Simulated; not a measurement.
# GaGeF (triplet): from a generated start to a stationary point

Computed with an electronic-structure code, Gaussian basis. Level: UKS PBE0/def2-TZVP.

### 1 The starting structure

3 atoms, charge 0, spin multiplicity 3.

Atoms are counted from 1 here; the program's logs count them from 0.

Bond lengths: F1–Ga3 1.993 Å, Ge2–Ga3 2.637 Å. Angles: F1–Ga3–Ge2 58.0°.

The start was built by rule and, where that kept it together, relaxed with GFN2-xTB. Sticks and bond lists go by distance. No spin-orbit coupling is included. 

### 2 The run

File in.yaml:

```yaml
crystal:
  periodic: [false, false, false]
  atoms:
    - {symbol: F, position_ang: [-1.046886, -1.090941, -0.009671]}
    - {symbol: Ge, position_ang: [-0.628441, 1.183473, 0.009996]}
    - {symbol: Ga, position_ang: [0.939993, -0.935722, -0.007779]}
basis:
  gaussian: {orbitals: def2-TZVP}
magnetization: {spin_polarized: true, initial_magnetization: 2}
hamiltonian: {xc: pbe0}
relax: {f_tol: 0.004, max_steps: 80}
```

On the command line:

```console
$ dft run in.yaml --threads 1 --pin off --events-out ev --progress --plain --max-ram 2176MiB
```

**Question.** How long does this run take on 1 thread of Arm Neoverse V2, shared host, and how much memory does it need?

About 84 s, with a peak of 0.36 GiB.
